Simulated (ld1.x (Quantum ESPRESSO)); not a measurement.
# Tb: generating and testing a PAW potential

Task: generate the file, and judge it by its errors in other configurations, its logarithmic derivatives, its ghosts and its cutoff.

The numbers are computed with ld1.x (Quantum ESPRESSO) 7.5 (PBE, scalar-relativistic, spin-unpolarised reference atom).

### 1 The design

The settings as typed:

* element: terbium (Tb, Z = 65)
* type: PAW
* frozen core: [Kr] 4d10
* valence charge: 19
* reference configuration: 4f9 5s2 5p6 5d0 6s2 6p0
* partial waves: 5s (bound): rcut 1.70, rcutus 1.90 bohr; 6s (bound): rcut 1.70, rcutus 1.90 bohr; 5p (bound): rcut 2.60, rcutus 2.75 bohr; 6p (bound, empty): rcut 2.60, rcutus 2.75 bohr; 5d (bound, empty): rcut 2.55, rcutus 2.75 bohr; 5d channel at 1.35 Ry: rcut 2.55, rcutus 2.75 bohr; 4f (bound): rcut 1.10, rcutus 1.40 bohr; 4f channel at 3.45 Ry: rcut 1.10, rcutus 1.40 bohr
* local potential: all-electron potential smoothed inside 1.75 bohr (lloc = -1)
* core correction: Bessel-smoothed model core inside 1.35 bohr
* augmentation charge: PSQ, inside the norm-conserving radii

The outer shells as boxes (Hund's rule for the drawing; the calculation is spin-unpolarised):

```
[Kr] core
4d [↑↓][↑↓][↑↓][↑↓][↑↓]
4f [↑↓][↑↓][↑ ][↑ ][↑ ][↑ ][↑ ]
5s [↑↓]
5p [↑↓][↑↓][↑↓]
5d [  ][  ][  ][  ][  ]
6s [↑↓]
6p [  ][  ][  ]
```

### 2 Generating the potential

File Tb.in:

```
 &input
   title='Tb', zed=65., rel=1, dft='PBE', iswitch=3,
   config='[Xe] 4f9 5d0 6s2 6p0',
   nld=4, rlderiv=3.00, eminld=-5.0, emaxld=5.0, deld=0.02
 /
 &inputp
   pseudotype=3, lpaw=.true., tm=.true., lloc=-1, rcloc=1.75,
   nlcc=.true., new_core_ps=.true., rcore=1.35,
   which_augfun='PSQ', rmatch_augfun_nc=.true.,
   file_pseudopw='Tb.UPF', file_wfcaegen='ae.wfc', file_wfcncgen='nc.wfc', file_beta='beta', file_chi='chi', file_wfcusgen='us.wfc'
 /
8
5S  1  0   2.00   0.00  1.70  1.90  0.0
6S  2  0   2.00   0.00  1.70  1.90  0.0
5P  2  1   6.00   0.00  2.60  2.75  0.0
6P  3  1   0.00   0.00  2.60  2.75  0.0
5D  3  2   0.00   0.00  2.55  2.75  0.0
5D  3  2   0.00   1.35  2.55  2.75  0.0
4F  4  3   9.00   0.00  1.10  1.40  0.0
4F  4  3   0.00   3.45  1.10  1.40  0.0
 &test
   configts(1)='4f9 5s2 5p6 5d0 6s2 6p0'
 /
```

Run with:

```console
$ ld1.x < Tb.in > Tb.out
```

The output, Tb.out (without the banner and most projector matrices):

```text
     Program LD1 v.7.5
     --------------------------- All-electron run ----------------------------

     Tb
     scalar relativistic calculation

     atomic number is 65.00
     dft =PBE   lsd =0 sic =0 latt =0  beta=0.20 tr2=1.0E-14
     Exchange-correlation= PBE
                           (   1   4   3   4   0   0   0)
     mesh =1263 r(mesh) =  99.54529 a.u. xmin = -7.00 dx = 0.01250
     1 Ry =  13.60569312 eV, c = 137.03599908

     n l     nl                  e(Ry)          e(Ha)          e(eV)
     1 0     1S 1( 2.00)     -3811.8057     -1905.9029    -51862.2592
     2 0     2S 1( 2.00)      -631.8709      -315.9354     -8597.0414
     2 1     2P 1( 6.00)      -561.4285      -280.7143     -7638.6239
     3 0     3S 1( 2.00)      -140.1452       -70.0726     -1906.7726
     3 1     3P 1( 6.00)      -118.4253       -59.2126     -1611.2582
     4 0     4S 1( 2.00)       -27.7556       -13.8778      -377.6348
     4 1     4P 1( 6.00)       -20.6065       -10.3033      -280.3658
     3 2     3D 1(10.00)       -90.1443       -45.0722     -1226.4764
     5 0     5S 1( 2.00)        -3.4900        -1.7450       -47.4834
     5 1     5P 1( 6.00)        -1.8249        -0.9125       -24.8292
     4 2     4D 1(10.00)       -10.7983        -5.3992      -146.9188
     4 3     4F 1( 9.00)        -0.2226        -0.1113        -3.0293
     5 2     5D 1( 0.00)        -0.0956        -0.0478        -1.3001
     6 0     6S 1( 2.00)        -0.2723        -0.1361        -3.7045
     6 1     6P 1( 0.00)        -0.0861        -0.0431        -1.1719

     final scf error:  9.3E-15 reached in  29 iterations

     Etot =  -23417.890058 Ry,  -11708.945029 Ha, -318616.625721 eV

     Ekin =   25206.987023 Ry,   12603.493512 Ha,  342958.529995 eV
     Encl =  -57232.422066 Ry,  -28616.211033 Ha, -778686.771319 eV
     Eh   =    9119.289929 Ry,    4559.644965 Ha,  124074.260275 eV
     Exc  =    -511.744945 Ry,    -255.872472 Ha,   -6962.644673 eV

     normalization and overlap integrals

     s(1S/1S) =  1.000000  <r> =   0.0215  <r2> =    0.0006  r(max) =   0.0136
     s(2S/2S) =  1.000000  <r> =   0.0915  <r2> =    0.0099  r(max) =   0.0772
     s(2P/2P) =  1.000000  <r> =   0.0809  <r2> =    0.0080  r(max) =   0.0632
     s(3S/3S) =  1.000000  <r> =   0.2393  <r2> =    0.0655  r(max) =   0.2205
     s(3P/3P) =  1.000000  <r> =   0.2381  <r2> =    0.0657  r(max) =   0.2150
     s(4S/4S) =  1.000000  <r> =   0.5414  <r2> =    0.3309  r(max) =   0.5031
     s(4P/4P) =  1.000000  <r> =   0.5736  <r2> =    0.3743  r(max) =   0.5289
     s(3D/3D) =  1.000000  <r> =   0.2165  <r2> =    0.0551  r(max) =   0.1761
     s(5S/5S) =  1.000000  <r> =   1.3267  <r2> =    1.9829  r(max) =   1.1772
     s(5P/5P) =  1.000000  <r> =   1.5733  <r2> =    2.8232  r(max) =   1.3507
     s(4D/4D) =  1.000000  <r> =   0.6238  <r2> =    0.4517  r(max) =   0.5491
     s(4F/4F) =  1.000000  <r> =   0.9101  <r2> =    1.1651  r(max) =   0.5561
     s(5D/5D) =  1.000000  <r> =   3.4626  <r2> =   15.4701  r(max) =   2.1183
     s(6S/6S) =  1.000000  <r> =   4.1636  <r2> =   19.7612  r(max) =   3.5364
     s(6P/6P) =  1.000000  <r> =   5.9742  <r2> =   41.2636  r(max) =   4.8337

     ------------------------ End of All-electron run ------------------------

     --------------------- Generating PAW atomic setup --------------------

      Generating local potential from pseudized AE potential:
      Matching radius rcloc =   1.7500

      Local pseudo, rcloc= 1.734 Estimated cut-off energy=     8.33 Ry

      Computing core charge for nlcc:

       r > 1.35 : true rho core
      Core charge pseudized with two Bessel functions
      Integrated core pseudo-charge :   5.19
      Wfc-us  5S rcutus= 1.917  Estimated cut-off energy=    14.56 Ry
      Wfc-us  6S rcutus= 1.917  Estimated cut-off energy=    28.14 Ry
      Wfc-us  5P rcutus= 2.720  Estimated cut-off energy=    11.68 Ry
      Wfc-us  6P rcutus= 2.720  Estimated cut-off energy=    21.85 Ry
      Wfc-us  5D rcutus= 2.720  Estimated cut-off energy=    15.21 Ry
      Wfc-us  5D rcutus= 2.720  Estimated cut-off energy=    25.64 Ry
      Wfc-us  4F rcutus= 1.385  Estimated cut-off energy=    82.76 Ry
      Wfc-us  4F rcutus= 1.385  Estimated cut-off energy=    71.25 Ry

     Required augmentation: PSQ   radius:    2.750000

     Q pseudized with Bessel functions
     Expected ecutrho=     467.8939 due to l1=  3   l2=  3

     Estimated PAW energy = -728.466352 Ryd

     The PAW screened D coefficients
     9.51193     3.10263     0.00000     0.00000     0.00000     0.00000
     0.00000     0.00000
     3.10263     1.00755     0.00000     0.00000     0.00000     0.00000
     0.00000     0.00000
     0.00000     0.00000    -0.01136     0.89341     0.00000     0.00000
     0.00000     0.00000
     0.00000     0.00000     0.89341     0.55451     0.00000     0.00000
     0.00000     0.00000
     0.00000     0.00000     0.00000     0.00000     0.07309     0.18499
     0.00000     0.00000
     0.00000     0.00000     0.00000     0.00000     0.18499     0.21277
     0.00000     0.00000
     0.00000     0.00000     0.00000     0.00000     0.00000     0.00000
    -2.69835    -0.02838
     0.00000     0.00000     0.00000     0.00000     0.00000     0.00000
    -0.02838     0.77895

     The PAW descreened D coefficients (US)
     0.52987    -0.10330     0.00000     0.00000     0.00000     0.00000
     0.00000     0.00000
    -0.10330    -0.02290     0.00000     0.00000     0.00000     0.00000
     0.00000     0.00000
     0.00000     0.00000     3.81160    -0.73026     0.00000     0.00000
     0.00000     0.00000
     0.00000     0.00000    -0.73026    -0.73251     0.00000     0.00000
     0.00000     0.00000
     0.00000     0.00000     0.00000     0.00000     0.83625     0.74875
     0.00000     0.00000
     0.00000     0.00000     0.00000     0.00000     0.74875    -0.34751
     0.00000     0.00000
     0.00000     0.00000     0.00000     0.00000     0.00000     0.00000
     6.38253     5.82301
     0.00000     0.00000     0.00000     0.00000     0.00000     0.00000
     5.82301     4.45523

     ------------------- End of pseudopotential generation -------------------

     [... the all-electron block is printed once more ...]


     Computing logarithmic derivative in   2.98734
     Computing logarithmic derivative in   2.98734
     Computing the partial wave expansion
     R is outside the sphere for l=    0 j= 0.00
     R is outside the sphere for l=    0 j= 0.00
     R is outside the sphere for l=    1 j= 0.00
     R is outside the sphere for l=    1 j= 0.00
     R is outside the sphere for l=    2 j= 0.00
     R is outside the sphere for l=    2 j= 0.00
     R is outside the sphere for l=    3 j= 0.00
     R is outside the sphere for l=    3 j= 0.00

     ---------------------- Testing the pseudopotential ----------------------

     Tb
     scalar relativistic calculation

     atomic number is 65.00   valence charge is 19.00
     dft = SLA  PW   PBX  PBC   lsd =0 sic =0 latt =0  beta=0.20 tr2=1.0E-14
     mesh =1263 r(mesh) =  99.54529 xmin = -7.00 dx = 0.01250

     n l     nl             e AE (Ry)        e PS (Ry)    De AE-PS (Ry)
     4 3     4F   1( 9.00)       -0.22265       -0.22276        0.00011
     1 0     5S   1( 2.00)       -3.48997       -3.49006        0.00009
     2 1     5P   1( 6.00)       -1.82491       -1.82500        0.00008
     3 2     5D   1( 0.00)       -0.09556       -0.09561        0.00005
     2 0     6S   1( 2.00)       -0.27228       -0.27231        0.00003
     3 1     6P   1( 0.00)       -0.08613       -0.08616        0.00003

     eps = 8.3E-15  iter =  7

     Etot =  -23417.890058 Ry,  -11708.945029 Ha, -318616.625721 eV
     Etotps =  -728.466362 Ry,    -364.233181 Ha,   -9911.289767 eV

     Ekin =     492.769549 Ry,     246.384774 Ha,    6704.471259 eV
     Encl =    -953.922892 Ry,    -476.961446 Ha,  -12978.782129 eV
     Ehrt =     244.431761 Ry,     122.215880 Ha,    3325.663527 eV
     Ecxc =    -511.744779 Ry,    -255.872390 Ha,   -6962.642424 eV
     (Ecc =      -8.764240 Ry,      -4.382120 Ha,    -119.243565 eV)

     ---------------------- End of pseudopotential test ----------------------
```

Wall time 2.1 s (1 thread of Neoverse-V1, shared host). (Generation and the later configuration tests together.)

Partial waves on a coarse radial grid (AE all-electron, PS pseudo):

```
r (bohr)    6s AE    6s PS    5d AE   5d PS
   0.138  -0.0724  -0.1211   0.1372  0.0008
   0.275   0.0098  -0.2293  -0.0375  0.0059
   0.413   0.1492  -0.3158  -0.1975  0.0192
   0.550   0.0801  -0.3723  -0.1915  0.0431
   0.688  -0.0658  -0.3964  -0.0878  0.0791
   0.825  -0.1826  -0.3885   0.0438  0.1261
   0.963  -0.2402  -0.3525   0.1700  0.1826
   1.100  -0.2414  -0.2950   0.2763  0.2446
   1.238  -0.2012  -0.2220   0.3613  0.3088
   1.375  -0.1353  -0.1409   0.4251  0.3699
   1.513  -0.0554  -0.0555   0.4716  0.4249
   1.650   0.0285   0.0291   0.5034  0.4701
   1.788   0.1115   0.1116   0.5239  0.5041
   1.925   0.1885   0.1885   0.5354  0.5264
   2.062   0.2582   0.2582   0.5403  0.5380
   2.200   0.3201   0.3201   0.5401  0.5409
   2.338   0.3733   0.3733   0.5362  0.5374
   2.475   0.4178   0.4178   0.5297  0.5303
   2.613   0.4548   0.4548   0.5212  0.5213
   2.750   0.4844   0.4844   0.5115  0.5115
   2.888   0.5078   0.5078   0.5009  0.5009
   3.025   0.5252   0.5252   0.4898  0.4898
   3.162   0.5376   0.5376   0.4784  0.4784
   3.300   0.5456   0.5456   0.4668  0.4668
   3.438   0.5495   0.5495   0.4550  0.4550
   3.575   0.5498   0.5498   0.4431  0.4431
```

### 3 Configuration tests

File Tb.test.in:

```
 &input
   title='Tb', zed=65., rel=1, dft='PBE', iswitch=2,
   config='[Xe] 4f9 5d0 6s2 6p0'
 /
 &test
   file_pseudo='Tb.UPF', nconf=8,
   configts(1)='4f9 5s2 5p6 5d0 6s2 6p0',
   configts(2)='4f9 5s2 5p6 5d0 6s1 6p0',
   configts(3)='4f9 5s2 5p6 5d0 6s0 6p0',
   configts(4)='4f8 5s2 5p6 5d0 6s0 6p0',
   configts(5)='4f9 5s2 5p6 5d0.5 6s1.5 6p0',
   configts(6)='4f8 5s2 5p6 5d0 6s2 6p0',
   configts(7)='4f9 5s2 5p6 5d1 6s1 6p0',
   configts(8)='4f9 5s2 5p6 5d0 6s1 6p1'
 /
```

Run with:

```console
$ ld1.x < Tb.test.in > Tb.test.out
```

Tb.test.out, the pseudopotential blocks:

```text
     ---------------------- Testing the pseudopotential ----------------------

     Tb
     scalar relativistic calculation

     atomic number is 65.00   valence charge is 19.00
     dft =SLA  PW   PBX  PBC   lsd =0 sic =0 latt =0  beta=0.20 tr2=1.0E-14
     mesh =1263 r(mesh) =  99.54529 xmin = -7.00 dx = 0.01250

     n l     nl             e AE (Ry)        e PS (Ry)    De AE-PS (Ry)
     4 3     4F   1( 9.00)       -0.22265       -0.22276        0.00011
     1 0     5S   1( 2.00)       -3.48997       -3.49006        0.00009
     2 1     5P   1( 6.00)       -1.82491       -1.82500        0.00008
     3 2     5D   1( 0.00)       -0.09556       -0.09561        0.00005
     2 0     6S   1( 2.00)       -0.27228       -0.27231        0.00003
     3 1     6P   1( 0.00)       -0.08613       -0.08616        0.00003

     eps = 8.3E-15  iter =  7

     Etot =  -23417.890058 Ry,  -11708.945029 Ha, -318616.625721 eV
     Etotps =  -728.466362 Ry,    -364.233181 Ha,   -9911.289767 eV

     Ekin =     492.769549 Ry,     246.384774 Ha,    6704.471259 eV
     Encl =    -953.922892 Ry,    -476.961446 Ha,  -12978.782129 eV
     Ehrt =     244.431761 Ry,     122.215880 Ha,    3325.663527 eV
     Ecxc =    -511.744779 Ry,    -255.872390 Ha,   -6962.642424 eV
     (Ecc =      -8.764240 Ry,      -4.382120 Ha,    -119.243565 eV)

     ---------------------- End of pseudopotential test ----------------------

     ---------------------- Testing the pseudopotential ----------------------

     Tb
     scalar relativistic calculation

     atomic number is 65.00   valence charge is 19.00
     dft =SLA  PW   PBX  PBC   lsd =0 sic =0 latt =0  beta=0.20 tr2=1.0E-14
     mesh =1263 r(mesh) =  99.54529 xmin = -7.00 dx = 0.01250

     n l     nl             e AE (Ry)        e PS (Ry)    De AE-PS (Ry)
     4 3     4F   1( 9.00)       -0.68946       -0.68924       -0.00022
     1 0     5S   1( 2.00)       -3.96157       -3.96176        0.00019
     2 1     5P   1( 6.00)       -2.29533       -2.29548        0.00015
     3 2     5D   1( 0.00)       -0.51132       -0.51137        0.00004
     2 0     6S   1( 1.00)       -0.64230       -0.64230        0.00001
     3 1     6P   1( 0.00)       -0.39677       -0.39695        0.00018

     eps = 1.6E-15  iter = 10

     Etot =  -23417.437082 Ry,  -11708.718541 Ha, -318610.462666 eV
     Etotps =  -728.013175 Ry,    -364.006588 Ha,   -9905.123854 eV
     dEtot_ae =       0.452976 Ry
     dEtot_ps =       0.453186 Ry,   Delta E=      -0.000210 Ry

     Ekin =     492.434005 Ry,     246.217002 Ha,    6699.905952 eV
     Encl =    -944.803229 Ry,    -472.401615 Ha,  -12854.702799 eV
     Ehrt =     235.825010 Ry,     117.912505 Ha,    3208.562711 eV
     Ecxc =    -511.468960 Ry,    -255.734480 Ha,   -6958.889718 eV
     (Ecc =      -8.764240 Ry,      -4.382120 Ha,    -119.243565 eV)

     ---------------------- End of pseudopotential test ----------------------

     ---------------------- Testing the pseudopotential ----------------------

     Tb
     scalar relativistic calculation

     atomic number is 65.00   valence charge is 19.00
     dft =SLA  PW   PBX  PBC   lsd =0 sic =0 latt =0  beta=0.20 tr2=1.0E-14
     mesh =1263 r(mesh) =  99.54529 xmin = -7.00 dx = 0.01250

     n l     nl             e AE (Ry)        e PS (Ry)    De AE-PS (Ry)
     4 3     4F   1( 9.00)       -1.23653       -1.23506       -0.00147
     1 0     5S   1( 2.00)       -4.51437       -4.51440        0.00003
     2 1     5P   1( 6.00)       -2.84375       -2.84391        0.00017
     3 2     5D   1( 0.00)       -0.99868       -0.99885        0.00016
     2 0     6S   1( 0.00)       -1.05344       -1.05363        0.00019
     3 1     6P   1( 0.00)       -0.73916       -0.74098        0.00182

     eps = 8.4E-15  iter = 10

     Etot =  -23416.590081 Ry,  -11708.295041 Ha, -318598.938634 eV
     Etotps =  -727.165811 Ry,    -363.582905 Ha,   -9893.594869 eV
     dEtot_ae =       1.299977 Ry
     dEtot_ps =       1.300551 Ry,   Delta E=      -0.000574 Ry

     Ekin =     491.836087 Ry,     245.918044 Ha,    6691.770872 eV
     Encl =    -934.042394 Ry,    -467.021197 Ha,  -12708.294181 eV
     Ehrt =     226.225662 Ry,     113.112831 Ha,    3077.956940 eV
     Ecxc =    -511.185166 Ry,    -255.592583 Ha,   -6955.028500 eV
     (Ecc =      -8.764240 Ry,      -4.382120 Ha,    -119.243565 eV)

     ---------------------- End of pseudopotential test ----------------------
```

5 tests gave no usable energy difference (4f8 5s2 5p6 5d0 6s0 6p0; 4f9 5s2 5p6 5d0.5 6s1.5 6p0; 4f8 5s2 5p6 5d0 6s2 6p0; 4f9 5s2 5p6 5d1 6s1 6p0; others); the test run stopped with "negative norm?".

The tests as a table, with energies relative to 4f9 5s2 5p6 5d0 6s2 6p0.

| valence configuration | charge | ΔE all-electron (eV) | error AE − PS (meV) |
| --- | --- | --- | --- |
| 4f9 5s2 5p6 5d0 6s1 6p0 | +1 | 6.163 | -2.9 |
| 4f9 5s2 5p6 5d0 6s0 6p0 | +2 | 17.687 | -7.8 |

### 4 Scattering by logarithmic derivatives

Taken from the files of the generation run. The phase is arctan(r·u′/u) with u = r·R, unwrapped, with energies in Ry. A pole is an energy at which the radial function vanishes at the test radius. The pseudo phase is shifted by a multiple of π to meet the all-electron one at the reference energy. Levels narrower than the energy grid can be missing from the poles. Left out: p, where the overlap operator is not positive , so their phases aren't trusted. The last column is the largest difference on the grid between −1 and +1 Ry.

| channel | radius (bohr) | reference (Ry) | poles AE | poles PS | window around the reference with phases within 0.05 rad (Ry) | largest difference near zero (rad) |
| --- | --- | --- | --- | --- | --- | --- |
| s | 2.99 | -0.27 | -3.45, 2.32 | -3.45, 2.20, 4.82 | below 3.1 | 0.004 |
| d | 2.99 | -0.10 | 0.68 | 0.68 | the whole range | 0.000 |
| f | 2.99 | -0.22 | -0.19, 3.42 | -0.19, 3.42 | the whole range | 0.000 |

Phases (rad) along the scan:

```
E (Ry)    s AE    s PS    f AE    f PS
 -5.00   1.402   1.402   1.430   1.430
 -4.48   1.386   1.386   1.423   1.423
 -3.96   1.355   1.355   1.415   1.415
 -3.44  -1.599  -1.599   1.406   1.406
 -2.92  -1.766  -1.766   1.395   1.395
 -2.40  -1.805  -1.806   1.381   1.381
 -1.88  -1.852  -1.852   1.362   1.362
 -1.36  -1.924  -1.924   1.337   1.337
 -0.84  -2.064  -2.064   1.297   1.297
 -0.32  -2.454  -2.454   1.100   1.099
  0.20  -3.637  -3.639  -1.902  -1.902
  0.72  -4.337  -4.340  -2.066  -2.066
  1.24  -4.549  -4.553  -2.511  -2.510
  1.76  -4.647  -4.654  -3.801  -3.799
  2.28  -4.708  -4.721  -4.411  -4.411
  2.80  -4.756  -4.782  -4.601  -4.601
  3.32  -4.800  -4.872  -4.697  -4.697
  3.84  -4.850  -5.336  -4.768  -4.768
  4.36  -4.919  -7.702  -4.840  -4.839
  4.88  -5.041  -7.864  -4.942  -4.941
```

### 5 Cutoff and ghost test in a Bessel basis

A separate test, outside the generator: the pseudo-atom's Hamiltonian at the reference potential is diagonalised in spherical Bessel functions j_l(qr) that vanish at 20 bohr, with q² up to the cutoff.

No cutoffs are read. The overlap operator is not positive in p (lowest eigenvalue -0.337), so the test is not defined there. The ghost test is not conclusive.

### 6 Outcome

| quantity | value |
| --- | --- |
| cutoffs | not determined |
| bound ghosts | not determined |
| largest test error (AE − PS) | -7.8 meV, for 4f9 5s2 5p6 5d0 6s0 6p0 (5 tests unsolved) |
| largest phase difference near zero energy, channels read | 0.004 rad |
| lowest eigenvalue of the overlap (Bessel basis) | -0.337 (p) |
| density cutoff estimated by the generator | 468 Ry |

What this shows: The overlap operator is not positive definite in p, so a plane-wave run would break down once the basis is large enough. The worst unpolarised test, 4f9 5s2 5p6 5d0 6s0 6p0, is off by 7.8 meV on 17.7 eV; by total energies transferability rates as good where solved. The test run broke off, so later configurations gave nothing; the verdict rests on few tests. No cutoffs are read. Ghosts could not be judged. Near zero energy the phases of the channels with partial waves that could be evaluated agree within 0.004 rad. These are tests on the free atom; a crystal test is still owed.
